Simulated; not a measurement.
# IrRu4: further runs on a relaxed guess, part 2 of 3

The task, for IrRu4: compute bands, density of states and charges, tighten the relaxation, test it by its phonons and get its elastic tensor.

DFT PBE, scalar-relativistic, plane waves, PAW.

### Step 3. Tight relaxation for the response runs, on the response runs' mesh and smearing

input.yaml

```yaml
crystal:
  lattice:
    - [-3.0207501, 3.0207501, 1.9105151]
    - [3.0207501, -3.0207501, 1.9105151]
    - [3.0207501, 3.0207501, -1.9105151]
  atoms:
    - { symbol: Ru, position: [0.901549, 0.69795, 0.599499] }
    - { symbol: Ru, position: [0.30205, 0.901549, 0.203599] }
    - { symbol: Ru, position: [0.69795, 0.098451, 0.796401] }
    - { symbol: Ru, position: [0.098451, 0.30205, 0.400501] }
    - { symbol: Ir, position: [0.5, 0.5, 0.0] }
basis:
  ecutwfc: 420
kpoints:
  mp_grid: { grid: [12, 12, 12] }
hamiltonian:
  xc: pbe
scf:
  occupations: { method: fermi_dirac, width: 0.15 }
output:
  forces: true
  stress: true
  eigenvalues: true
relax:
  adjacent_minimum: "off"
  f_tol: 0.001
  max_steps: 60
  cell: { stress_tol: 0.01 }
```

Command:

```
$ dft run input.yaml --threads 1 --pin off --max-ram 3072MiB --backend cpu --events-out ev --progress --plain --runs-dir out
```

The program printed:

```text
Warning: RAYON_NUM_THREADS=1 ignored (pool sized by the plan → 1); use --threads N
band count auto-derived: 51 (N_el = 81.0; filled up to band 41; 49 by the electrons, moments and atoms)
[... 9 set-up lines as earlier in the session ...]
Crystal: 5 atoms, lattice volume = 69.733 Å³
Basis set: ecut = 420 eV, 1359 PW (Γ), exchange–correlation on 64×64×64 points (8 copies of the dense FFT grid, shifted against one another)
Bands: 51, of which v1, the nominal top of the filled ones, is band 41 counted from 1 (40 counted from 0)
[... 2 set-up lines as earlier in the session ...]
k-points: 242 of 1728
[... 8 set-up lines as earlier in the session ...]
SCF iter   1: F=—  HF=-35450.049112 eV  |F-HF|=—  |Δ(HF+E_count)|=         —  Δρ=6.80e-3  dr2=2.62e-2  ethr=1.77e-3  ⟨swp⟩=5.3  Hψ=39027  notcnv=0  defer=12
preconditioner: auto → Kerker (q_TF=auto, 2.797 Å⁻¹)  [metal: Δε(μ)=0.001 eV  Ē_g=6.454 eV  σ=0.150 eV  W_gap=0.00  n_scr=16 (ndim 8)  ℏωp=28.5 eV  f_vac=0.000  D(μ)=5.17/eV (n_scr^D=62)]
SCF iter   2: F=—  HF=-35450.052662 eV  |F-HF|=—  |Δ(HF+E_count)|=   3.55e-3  Δρ=3.79e-3  dr2=8.61e-3  ethr=3.23e-5  ⟨swp⟩=2.3  Hψ=22276  notcnv=0  defer=12
SCF iter   3: F=—  HF=-35450.052868 eV  |F-HF|=—  |Δ(HF+E_count)|=   2.06e-4  Δρ=3.65e-4  dr2=1.02e-4  ethr=1.06e-5  ⟨swp⟩=1.2  Hψ=12410  notcnv=0  defer=12
SCF iter   4: F=—  HF=-35450.052826 eV  |F-HF|=—  |Δ(HF+E_count)|=   4.22e-5  Δρ=1.35e-4  dr2=2.31e-5  ethr=1.26e-7  ⟨swp⟩=2.0  Hψ=21785  notcnv=0  defer=12
SCF iter   5: F=—  HF=-35450.052820 eV  |F-HF|=—  |Δ(HF+E_count)|=   5.65e-6  Δρ=3.98e-5  dr2=6.43e-7  ethr=2.86e-8  ⟨swp⟩=2.4  Hψ=17365  notcnv=0  defer=12
SCF iter   6: F=-35450.052820 eV  HF=-35450.052820 eV  |F-HF|=3.58e-9  |Δ(HF+E_count)|=   3.19e-8  Δρ=7.95e-6  dr2=2.44e-8  ethr=1.23e-10  ⟨swp⟩=5.5  Hψ=49407  notcnv=0
SCF 1 converged in 6 iterations: F = -35450.052820 eV  dr2 = 2.44e-8
relax step   1: F+E_penalty+E_count = -35450.05282046 eV  Δ(F+E_penalty+E_count) = +0.000e0 eV  max|allowed force component| = 3.358e-2 eV/Å  Δτ_max = 0.0000 Å  P = +0.640 GPa  Ω = 69.733 Å³  (6 SCF iters, dr2 threshold 1.00e-7 eV, accepted)
Crystal: 5 atoms, lattice volume = 70.057 Å³
Initial density: handed on by an earlier stage of this run
Initial wavefunctions: those handed on with the density
iter 1 solved again at ethr=2.15e-7 eV; its pass at ethr=3.10e-3 eV (dr2=1.74e-4 eV) is discarded
SCF iter   1: F=—  HF=-35450.052717 eV  |F-HF|=—  |Δ(HF+E_count)|=         —  Δρ=5.00e-4  dr2=1.74e-4  ethr=2.15e-7  ⟨swp⟩=2.1  Hψ=47999  notcnv=0
preconditioner: auto → Kerker (q_TF=auto, 2.795 Å⁻¹)  [metal: Δε(μ)=0.001 eV  Ē_g=6.418 eV  σ=0.150 eV  W_gap=0.00  n_scr=16 (ndim 8)  ℏωp=28.4 eV  f_vac=0.000  D(μ)=5.20/eV (n_scr^D=62)]
SCF iter   2: F=—  HF=-35450.052699 eV  |F-HF|=—  |Δ(HF+E_count)|=   1.78e-5  Δρ=2.81e-4  dr2=5.03e-5  ethr=2.15e-7  ⟨swp⟩=1.0  Hψ=12342  notcnv=0
SCF iter   3: F=—  HF=-35450.052694 eV  |F-HF|=—  |Δ(HF+E_count)|=   5.60e-6  Δρ=4.11e-5  dr2=1.10e-6  ethr=6.21e-8  ⟨swp⟩=2.2  Hψ=17260  notcnv=0
iter 4 did not close the SCF: its close was put off for the readings that it lacked (scf_convergence_deferred on its scf_iter line)
SCF iter   4: F=-35450.052694 eV  HF=-35450.052694 eV  |F-HF|=1.93e-8  |Δ(HF+E_count)|=   1.56e-7  Δρ=7.17e-6  dr2=3.89e-8  ethr=1.35e-9  ⟨swp⟩=2.0  Hψ=16844  notcnv=0
iter 5 did not close the SCF: its close was put off for the readings that it lacked (scf_convergence_deferred on its scf_iter line)
SCF iter   5: F=-35450.052694 eV  HF=-35450.052694 eV  |F-HF|=7.28e-10  |Δ(HF+E_count)|=   3.86e-9  Δρ=1.53e-6  dr2=1.64e-9  ethr=4.81e-11  ⟨swp⟩=2.0  Hψ=18137  notcnv=0
SCF iter   6: F=-35450.052694 eV  HF=-35450.052694 eV  |F-HF|=6.55e-11  |Δ(HF+E_count)|=  2.76e-10  Δρ=4.03e-7  dr2=1.17e-10  ethr=2.02e-12  ⟨swp⟩=1.2  Hψ=35346  notcnv=0
SCF 2 converged in 6 iterations: F = -35450.052694 eV  dr2 = 1.17e-10
relax step   2: F+E_penalty+E_count = -35450.05269371 eV  Δ(F+E_penalty+E_count) = +1.267e-4 eV  max|allowed force component| = 1.248e-2 eV/Å  Δτ_max = 0.0020 Å  P = -0.811 GPa  Ω = 70.057 Å³  energy of the carried Pulay correction = -1.454e-4 eV  (6 SCF iters, dr2 threshold 5.00e-7 eV, accepted)
Crystal: 5 atoms, lattice volume = 69.888 Å³
iter 1 solved again at ethr=5.21e-8 eV; its pass at ethr=3.10e-3 eV (dr2=4.22e-5 eV) is discarded
SCF iter   1: F=—  HF=-35450.053232 eV  |F-HF|=—  |Δ(HF+E_count)|=         —  Δρ=2.13e-4  dr2=4.08e-5  ethr=5.21e-8  ⟨swp⟩=2.1  Hψ=46992  notcnv=0
preconditioner: auto → Kerker (q_TF=auto, 2.796 Å⁻¹)  [metal: Δε(μ)=0.001 eV  Ē_g=6.440 eV  σ=0.150 eV  W_gap=0.00  n_scr=16 (ndim 8)  ℏωp=28.4 eV  f_vac=0.000  D(μ)=5.18/eV (n_scr^D=62)]
SCF iter   2: F=—  HF=-35450.053228 eV  |F-HF|=—  |Δ(HF+E_count)|=   4.79e-6  Δρ=1.19e-4  dr2=1.17e-5  ethr=5.03e-8  ⟨swp⟩=1.0  Hψ=12342  notcnv=0
iter 3 did not close the SCF: its close was put off for the readings that it lacked (scf_convergence_deferred on its scf_iter line)
SCF iter   3: F=-35450.053226 eV  HF=-35450.053226 eV  |F-HF|=7.59e-8  |Δ(HF+E_count)|=   1.30e-6  Δρ=1.73e-5  dr2=1.80e-7  ethr=1.44e-8  ⟨swp⟩=2.0  Hψ=17230  notcnv=0
iter 4 did not close the SCF: its close was put off for the readings that it lacked (scf_convergence_deferred on its scf_iter line)
SCF iter   4: F=-35450.053226 eV  HF=-35450.053226 eV  |F-HF|=6.48e-10  |Δ(HF+E_count)|=   1.32e-8  Δρ=2.72e-6  dr2=4.07e-9  ethr=2.22e-10  ⟨swp⟩=2.0  Hψ=20947  notcnv=0
iter 5 did not close the SCF: its close was put off for the readings that it lacked (scf_convergence_deferred on its scf_iter line)
SCF iter   5: F=-35450.053226 eV  HF=-35450.053226 eV  |F-HF|=1.96e-10  |Δ(HF+E_count)|=  3.78e-10  Δρ=6.80e-7  dr2=3.76e-10  ethr=5.02e-12  ⟨swp⟩=2.2  Hψ=22567  notcnv=0
SCF iter   6: F=-35450.053226 eV  HF=-35450.053226 eV  |F-HF|=7.28e-12  |Δ(HF+E_count)|=  2.91e-11  Δρ=1.28e-7  dr2=9.25e-12  ethr=1.00e-12  ⟨swp⟩=1.0  Hψ=25657  notcnv=0
SCF 3 converged in 6 iterations: F = -35450.053226 eV  dr2 = 9.25e-12
relax step   3: F+E_penalty+E_count = -35450.05322619 eV  Δ(F+E_penalty+E_count) = -5.325e-4 eV  max|allowed force component| = 1.400e-2 eV/Å  Δτ_max = 0.0001 Å  P = -0.061 GPa  Ω = 69.888 Å³  energy of the carried Pulay correction = -6.949e-5 eV  (6 SCF iters, dr2 threshold 5.00e-7 eV, accepted)
[... 11 lines left out ...]
relax step   4: F+E_penalty+E_count = -35450.05326439 eV  Δ(F+E_penalty+E_count) = -3.819e-5 eV  max|allowed force component| = 6.462e-3 eV/Å  Δτ_max = 0.0018 Å  P = +0.010 GPa  Ω = 69.871 Å³  energy of the carried Pulay correction = -6.210e-5 eV  (6 SCF iters, dr2 threshold 1.23e-8 eV, accepted)
[... 11 lines left out ...]
relax step   5: F+E_penalty+E_count = -35450.05327231 eV  Δ(F+E_penalty+E_count) = -7.920e-6 eV  max|allowed force component| = 2.245e-3 eV/Å  Δτ_max = 0.0007 Å  P = +0.002 GPa  Ω = 69.873 Å³  energy of the carried Pulay correction = -6.287e-5 eV  (6 SCF iters, dr2 threshold 2.61e-9 eV, accepted)
[... 15 lines left out ...]
relax step   6: F+E_penalty+E_count = -35450.05327296 eV  Δ(F+E_penalty+E_count) = -6.532e-7 eV  max|allowed force component| = 4.296e-5 eV/Å  Δτ_max = 0.0002 Å  P = -0.000 GPa  Ω = 69.874 Å³  energy of the carried Pulay correction = -6.308e-5 eV  (8 SCF iters, dr2 threshold 3.15e-10 eV, accepted)
Initial wavefunctions: pseudopotential atomic-orbital guess (no wavefunctions were taken with the density)
iter 1 solved again at ethr=4.52e-8 eV; its pass at ethr=3.10e-3 eV (dr2=3.66e-5 eV) is discarded
SCF iter   1: F=—  HF=-35450.053325 eV  |F-HF|=—  |Δ(HF+E_count)|=         —  Δρ=5.29e-6  dr2=3.59e-9  ethr=4.52e-8  ⟨swp⟩=3.0  Hψ=73009  notcnv=0
eigensolver tolerance schedule: the retry pair's looser diagonalisation over-reported the residual by 10211.77 of it (diagonalisation noise at 0.18 of the residual, at the tolerance the schedule requests for it); recorded, not acted on — ethr = c·dr2/N_el stays at c = 1.0e-1
SCF iter   2: F=—  HF=-35450.053329 eV  |F-HF|=—  |Δ(HF+E_count)|=   4.25e-6  Δρ=2.98e-6  dr2=9.54e-10  ethr=4.43e-12  ⟨swp⟩=3.0  Hψ=31310  notcnv=0
SCF iter   3: F=—  HF=-35450.053329 eV  |F-HF|=—  |Δ(HF+E_count)|=  1.31e-10  Δρ=3.71e-7  dr2=1.76e-11  ethr=1.18e-12  ⟨swp⟩=3.0  Hψ=22236  notcnv=0
SCF iter   4: F=—  HF=-35450.053329 eV  |F-HF|=—  |Δ(HF+E_count)|=  1.46e-11  Δρ=7.28e-8  dr2=2.12e-12  ethr=1.00e-12  ⟨swp⟩=1.0  Hψ=12342  notcnv=0
iter 5 did not close the SCF: its close was put off for the readings that it lacked (scf_convergence_deferred on its scf_iter line)
SCF iter   5: F=-35450.053329 eV  HF=-35450.053329 eV  |F-HF|=7.28e-12  |Δ(HF+E_count)|=  7.28e-12  Δρ=1.22e-8  dr2=6.32e-14  ethr=1.00e-12  ⟨swp⟩=1.0  Hψ=12342  notcnv=0
iter 6 did not close the SCF: its close was put off for the readings that it lacked (scf_convergence_deferred on its scf_iter line)
SCF iter   6: F=-35450.053329 eV  HF=-35450.053329 eV  |F-HF|=7.28e-12  |Δ(HF+E_count)|=    0.00e0  Δρ=1.73e-9  dr2=6.32e-16  ethr=1.00e-12  ⟨swp⟩=1.0  Hψ=12342  notcnv=0
iter 7 did not close the SCF: its close was put off for the readings that it lacked (scf_convergence_deferred on its scf_iter line)
SCF iter   7: F=-35450.053329 eV  HF=-35450.053329 eV  |F-HF|=7.28e-12  |Δ(HF+E_count)|=  7.28e-12  Δρ=5.64e-10  dr2=2.01e-16  ethr=1.00e-12  ⟨swp⟩=1.0  Hψ=12342  notcnv=0
iter 8 did not close the SCF: its close was put off for the readings that it lacked (scf_convergence_deferred on its scf_iter line)
SCF iter   8: F=-35450.053329 eV  HF=-35450.053329 eV  |F-HF|=0.00e0  |Δ(HF+E_count)|=  1.46e-11  Δρ=2.44e-10  dr2=1.65e-17  ethr=1.00e-12  ⟨swp⟩=1.0  Hψ=12342  notcnv=0
SCF iter   9: F=-35450.053329 eV  HF=-35450.053329 eV  |F-HF|=7.28e-12  |Δ(HF+E_count)|=  2.18e-11  Δρ=4.75e-11  dr2=6.44e-19  ethr=1.00e-12  ⟨swp⟩=2.0  Hψ=26630  notcnv=0
SCF 7 converged in 9 iterations: F = -35450.053329 eV  dr2 = 6.44e-19
relax step   7: F+E_penalty+E_count = -35450.05332924 eV  Δ(F+E_penalty+E_count) = -5.628e-5 eV  max|allowed force component| = 4.331e-5 eV/Å  Δτ_max = 0.0000 Å  P = -0.001 GPa  Ω = 69.874 Å³  stress off target by 1.94e-3 GPa  SCF on the basis re-selected at this cell (its energy is not comparable with the rows above)  (9 SCF iters)
basis re-selected at this cell: Δ(F+E_penalty+E_count) = -5.628e-5 eV, ΔP = -0.001 GPa vs the last step (what re-selecting the basis moved, of the pressure what is left beyond the Pulay correction that the steps carried, after the strain that the cell walked since its last selection, with what the two solves' SCF thresholds leave and, on support functions, any second-order correction that the steps lacked; it is no measure of the basis error at this ecutwfc). This SCF's stress stands 1.94e-3 GPa from its target on what of the cell is left free (relax.cell.stress_tol is 1.00e-2 GPa) and its largest allowed force component is 4.33e-5 eV/Å (relax.f_tol is 1.00e-3 eV/Å): within both
SCF converged after 9 iterations
Free energy (F): -35450.053329 eV
Harris-Foulkes:  -35450.053329 eV  (|F-HF|=7.28e-12)
Internal energy: -35449.667168 eV  (E = F + TS)
E sigma→0 (E₀):  -35449.860249 eV
Entropy (-TS):   -0.386161 eV (-77.232 meV/atom)
Fermi energy:    23.311927 eV
--- Per-component energies (eV) ---
  E_band       = -337.654875
  E_kinetic    = 2676.457070
  E_local      = -6202.401015  (includes V_loc(G=0)·N_el)
  E_nonlocal   = 1445.349314
  E_hartree    = 2058.536077
  E_xc         = -1029.315968
  E_vxc        = -1255.883974  (∫ρ·V_xc dr)
  E_paw        = -23066.168522  (= ΣΔE_a)
  E_vpaw       = -1118.247761  (= ΣTr[D̂ρ^β])
  E_aug_tail   = -0.000662  (compensation charges beyond the density's cutoff)
  E_ewald      = -11332.123462
  E_smearing   = -0.386161  (= −TS)
  E_closure    = -0.000000  (closes the sum)
  Σ components = -35450.053329   (vs F -35450.053329, Δ=0.00e0)
--- Forces (eV/Å), atoms counted from 1 ---
  atom   1  Ru     0.00000486     0.00004331    -0.00000000
  atom   2  Ru     0.00004331    -0.00000486     0.00000000
  atom   3  Ru    -0.00004331     0.00000486    -0.00000000
  atom   4  Ru    -0.00000486    -0.00004331     0.00000000
  atom   5  Ir     0.00000000     0.00000000     0.00000000
  max |Σ_I F_I| component: 3.47e-18 eV/Å
--- Stress (GPa, compression-positive) ---
       -0.001942      -0.000000       0.000000
        0.000000      -0.001942      -0.000000
        0.000000      -0.000000       0.000409
  P = ⅓ Tr σ = -0.0012 GPa (-0.012 kbar)
--- Band table (eV; the first three rows and the last of 242) ---
  k-point 0: bands = ["-69.1634", "-49.6937", "-49.5319", "-49.5319", "-49.5295", "-26.0411", "-26.0411", "-26.0304", "-19.9094", "-19.8904", "-19.6921", "-19.6893", "-19.6893", "-19.6619", "-19.6619", "-19.4659", "-19.4475", "-19.2514", "-19.2304", "-19.2304", "14.7908", "18.2359", "18.3236", "18.6081", "18.6081", "18.7771", "18.7771", "19.0700", "19.1475", "19.7164", "20.1164", "20.3099", "20.3099", "20.6076", "20.6076", "20.6598", "22.7571", "22.8708", "23.0630", "23.0630", "23.0689", "23.1051", "24.5827", "24.5827", "24.6005", "24.6816", "29.1876", "29.7349", "29.7349", "30.0910", "34.7294"]
  k-point 1: bands = ["-69.1634", "-49.6916", "-49.5388", "-49.5315", "-49.5250", "-26.0412", "-26.0406", "-26.0304", "-19.9129", "-19.8832", "-19.7258", "-19.6942", "-19.6820", "-19.6616", "-19.6253", "-19.4655", "-19.4433", "-19.2542", "-19.2418", "-19.2304", "14.8674", "18.0075", "18.2569", "18.4461", "18.6371", "18.7528", "18.7663", "19.1992", "19.4615", "19.4699", "19.9455", "20.2681", "20.5575", "20.6449", "20.6465", "20.9736", "22.6054", "22.7709", "22.9740", "23.0250", "23.1292", "23.3919", "24.1428", "24.3918", "24.8247", "25.0067", "28.3771", "29.4540", "29.7921", "31.0746", "34.5662"]
  k-point 2: bands = ["-69.1634", "-49.6856", "-49.5492", "-49.5306", "-49.5217", "-26.0416", "-26.0394", "-26.0307", "-19.9257", "-19.8567", "-19.7661", "-19.7060", "-19.6637", "-19.6609", "-19.5764", "-19.4646", "-19.4328", "-19.2748", "-19.2625", "-19.2307", "15.0916", "17.6280", "18.0495", "18.2164", "18.6465", "18.6831", "18.7369", "19.3220", "19.4088", "19.8701", "19.9416", "20.1738", "20.4173", "20.7561", "20.7746", "21.8327", "22.4421", "22.6652", "22.8283", "23.0194", "23.1072", "23.6458", "23.7998", "24.1943", "25.0108", "25.2746", "27.2724", "29.0673", "29.8555", "32.3491", "33.8419"]
  k-point 241: bands = ["-69.1634", "-49.5929", "-49.5823", "-49.5823", "-49.5312", "-26.0364", "-26.0364", "-26.0328", "-19.9437", "-19.8214", "-19.8203", "-19.6541", "-19.6541", "-19.4458", "-19.4458", "-19.4421", "-19.4421", "-19.4219", "-19.3705", "-19.3648", "16.7746", "17.2670", "17.4030", "18.0119", "18.2773", "18.2773", "18.3192", "18.3192", "18.6459", "18.7318", "20.6983", "20.7736", "21.0159", "21.0159", "23.0313", "23.0313", "23.1849", "23.1919", "23.1922", "23.2890", "23.3464", "23.3464", "24.8170", "25.0868", "25.2949", "25.2949", "25.3502", "25.3682", "25.3682", "26.5288", "36.0989"]
--- Relaxed structure (6 steps of the walk, 6 accepted, 1 SCFs on fresh bases) ---
  F+E_penalty+E_count = -35450.05332924 eV   max|allowed force component| = 4.331e-5 eV/Å   (the final SCF, on the basis selected at the relaxed cell)
  cell:  # Å, volume = 69.8737 Å³
    - [-3.0226189898985445, 3.0226189898985445, 1.911994994646997]
    - [3.0226189898985445, -3.0226189898985445, 1.911994994646997]
    - [3.0226189898985445, 3.0226189898985445, -1.911994994646997]
  atoms:
    - { symbol: Ru, position: [0.9013154275326796, 0.698420019957482, 0.5997354474901617] }
    - { symbol: Ru, position: [0.3015799800425179, 0.9013154275326798, 0.20289540757519742] }
    - { symbol: Ru, position: [0.698420019957482, 0.09868457246732032, 0.7971045924248026] }
    - { symbol: Ru, position: [0.09868457246732036, 0.3015799800425178, 0.40026455250983817] }
    - { symbol: Ir, position: [0.5, 0.5, -2.2881034911147195e-20] }
```

It took 4.2 min on 1 thread of AMD EPYC 7R43 (Zen 3), shared host; peak memory 0.86 GiB.

The steps of the relaxation:

```csv
step,energy from step 1 (eV/cell),largest force component (eV/Å),pressure (GPa),volume (Å³)
1,0.0000,0.0336,0.64,69.73
2,0.0001,0.0125,-0.81,70.06
3,-0.0004,0.0140,-0.06,69.89
4,-0.0004,0.0065,0.01,69.87
5,-0.0005,0.0022,0.00,69.87
6,-0.0005,0.0000,0.00,69.87
7,-0.0005,0.0000,0.00,69.87
```

Step 1 is the start. Step 7 repeats the geometry before it on a plane-wave basis chosen anew for that cell, so its energy need not be comparable with the rows above.

Lengths and angles in the start's conventional setting:

|  | before | after | change |
| --- | --- | --- | --- |
| a (Å) | 6.042 | 6.045 | +0.1 % |
| b (Å) | 6.042 | 6.045 | +0.1 % |
| c (Å) | 3.821 | 3.824 | +0.1 % |
| volume (Å³/atom) | 13.95 | 13.97 | +0.2 % |
| shortest distance (Å) | 2.671 | 2.679 | +0.3 % |
| space group (0.01 Å) | I4/m | I4/m | same |

Forces and stress were held to the start's 8 operations: a distortion of lower symmetry was not tested.

### Step 4. Phonons at the zone centre

input.yaml

```yaml
crystal:
  lattice:
    - [-3.0226189899, 3.0226189899, 1.9119949946]
    - [3.0226189899, -3.0226189899, 1.9119949946]
    - [3.0226189899, 3.0226189899, -1.9119949946]
  atoms:
    - { symbol: Ru, position: [0.9013154275, 0.69842002, 0.5997354475] }
    - { symbol: Ru, position: [0.30157998, 0.9013154275, 0.2028954076] }
    - { symbol: Ru, position: [0.69842002, 0.0986845725, 0.7971045924] }
    - { symbol: Ru, position: [0.0986845725, 0.30157998, 0.4002645525] }
    - { symbol: Ir, position: [0.5, 0.5, 0.0] }
basis:
  ecutwfc: 420
kpoints:
  mp_grid: { grid: [12, 12, 12] }
hamiltonian:
  xc: pbe
scf:
  occupations: { method: fermi_dirac, width: 0.15 }
output:
  eigenvalues: true
phonons:
  method: dfpt
  eigenvectors: true
```

Command:

```
$ dft run input.yaml --threads 1 --pin off --max-ram 3072MiB --backend cpu --events-out ev --progress --plain --runs-dir out
```

The program printed:

```text
Warning: RAYON_NUM_THREADS=1 ignored (pool sized by the plan → 1); use --threads N
band count auto-derived: 51 (N_el = 81.0; filled up to band 41; 49 by the electrons, moments and atoms)
zone centre: on kpoints.mp_grid the ground state, and the responses unless they are solved on pairs of k-points, stand on 476 of the mesh's 1728 k-points, reduced under 2 symmetry operations, with k and −k counted as one. Each operation leaves every solved displacement unchanged or reverses it
[... 9 set-up lines as earlier in the session ...]
Crystal: 5 atoms, lattice volume = 69.874 Å³
Basis set: ecut = 420 eV, 1359 PW (Γ), exchange–correlation on 64×64×64 points (8 copies of the dense FFT grid, shifted against one another)
Bands: 51, of which v1, the nominal top of the filled ones, is band 41 counted from 1 (40 counted from 0)
[... 1 set-up line as earlier in the session ...]
k-points: 476 of 1728 (irreducible under 2 space group operations, time reversal used)
[... 8 set-up lines as earlier in the session ...]
SCF iter   1: F=—  HF=-35450.049714 eV  |F-HF|=—  |Δ(HF+E_count)|=         —  Δρ=6.81e-3  dr2=2.70e-2  ethr=1.77e-3  ⟨swp⟩=5.3  Hψ=76749  notcnv=0  defer=22
preconditioner: auto → Kerker (q_TF=auto, 2.796 Å⁻¹)  [metal: Δε(μ)=0.004 eV  Ē_g=6.437 eV  σ=0.150 eV  W_gap=0.01  n_scr=16 (ndim 8)  ℏωp=28.4 eV  f_vac=0.000  D(μ)=5.19/eV (n_scr^D=62)]
SCF iter   2: F=—  HF=-35450.053192 eV  |F-HF|=—  |Δ(HF+E_count)|=   3.48e-3  Δρ=3.79e-3  dr2=8.87e-3  ethr=3.34e-5  ⟨swp⟩=2.3  Hψ=43494  notcnv=0  defer=22
SCF iter   3: F=—  HF=-35450.053377 eV  |F-HF|=—  |Δ(HF+E_count)|=   1.85e-4  Δρ=3.69e-4  dr2=1.06e-4  ethr=1.09e-5  ⟨swp⟩=1.2  Hψ=24422  notcnv=0  defer=22
SCF iter   4: F=—  HF=-35450.053333 eV  |F-HF|=—  |Δ(HF+E_count)|=   4.42e-5  Δρ=1.37e-4  dr2=2.39e-5  ethr=1.31e-7  ⟨swp⟩=2.1  Hψ=42872  notcnv=0  defer=22
SCF iter   5: F=—  HF=-35450.053329 eV  |F-HF|=—  |Δ(HF+E_count)|=   3.78e-6  Δρ=4.08e-5  dr2=6.97e-7  ethr=2.95e-8  ⟨swp⟩=2.4  Hψ=34176  notcnv=0  defer=22
SCF iter   6: F=—  HF=-35450.053329 eV  |F-HF|=—  |Δ(HF+E_count)|=   4.70e-7  Δρ=8.10e-6  dr2=2.43e-8  ethr=8.60e-10  ⟨swp⟩=2.4  Hψ=42275  notcnv=0  defer=22
SCF iter   7: F=—  HF=-35450.053329 eV  |F-HF|=—  |Δ(HF+E_count)|=   4.05e-9  Δρ=1.91e-6  dr2=1.73e-9  ethr=3.00e-11  ⟨swp⟩=2.3  Hψ=41350  notcnv=0  defer=22
SCF iter   8: F=—  HF=-35450.053329 eV  |F-HF|=—  |Δ(HF+E_count)|=  1.09e-10  Δρ=3.82e-7  dr2=7.98e-11  ethr=2.13e-12  ⟨swp⟩=2.2  Hψ=33367  notcnv=0  defer=22
SCF iter   9: F=-35450.053329 eV  HF=-35450.053329 eV  |F-HF|=1.46e-11  |Δ(HF+E_count)|=  1.46e-11  Δρ=9.48e-8  dr2=4.06e-12  ethr=1.00e-12  ⟨swp⟩=5.6  Hψ=97765  notcnv=0
SCF 1 converged in 9 iterations: F = -35450.053329 eV  dr2 = 4.06e-12
DFPT response loops at Γ: preconditioner auto → Kerker (q_TF=auto, 2.796 Å⁻¹) (partly filled bands, converged f_vac=0.000); β = 1.00, the filter's whole step (`scf.mixing.beta` (0.50) is not read by the response loops under this deck's `scf.mixing.preconditioner`; to damp them name `kerker` or `kerker_dos`, under which they read `scf.mixing.beta`, and type it under 1.00, their step now; both keys bind the ground state too); Broyden in place of MSR1
the response loops of the zone centre start from zero, take more passes and end by a threshold: the memory limit or budget leaves too little room for the subspace of the ground state's own states beside the solves, or none could be made (phonons.method)
```

Wall time 25 min (1 thread of AMD EPYC 7R43 (Zen 3), shared host).

It was stopped at the time limit.

(Continued in part 3 of 3.)
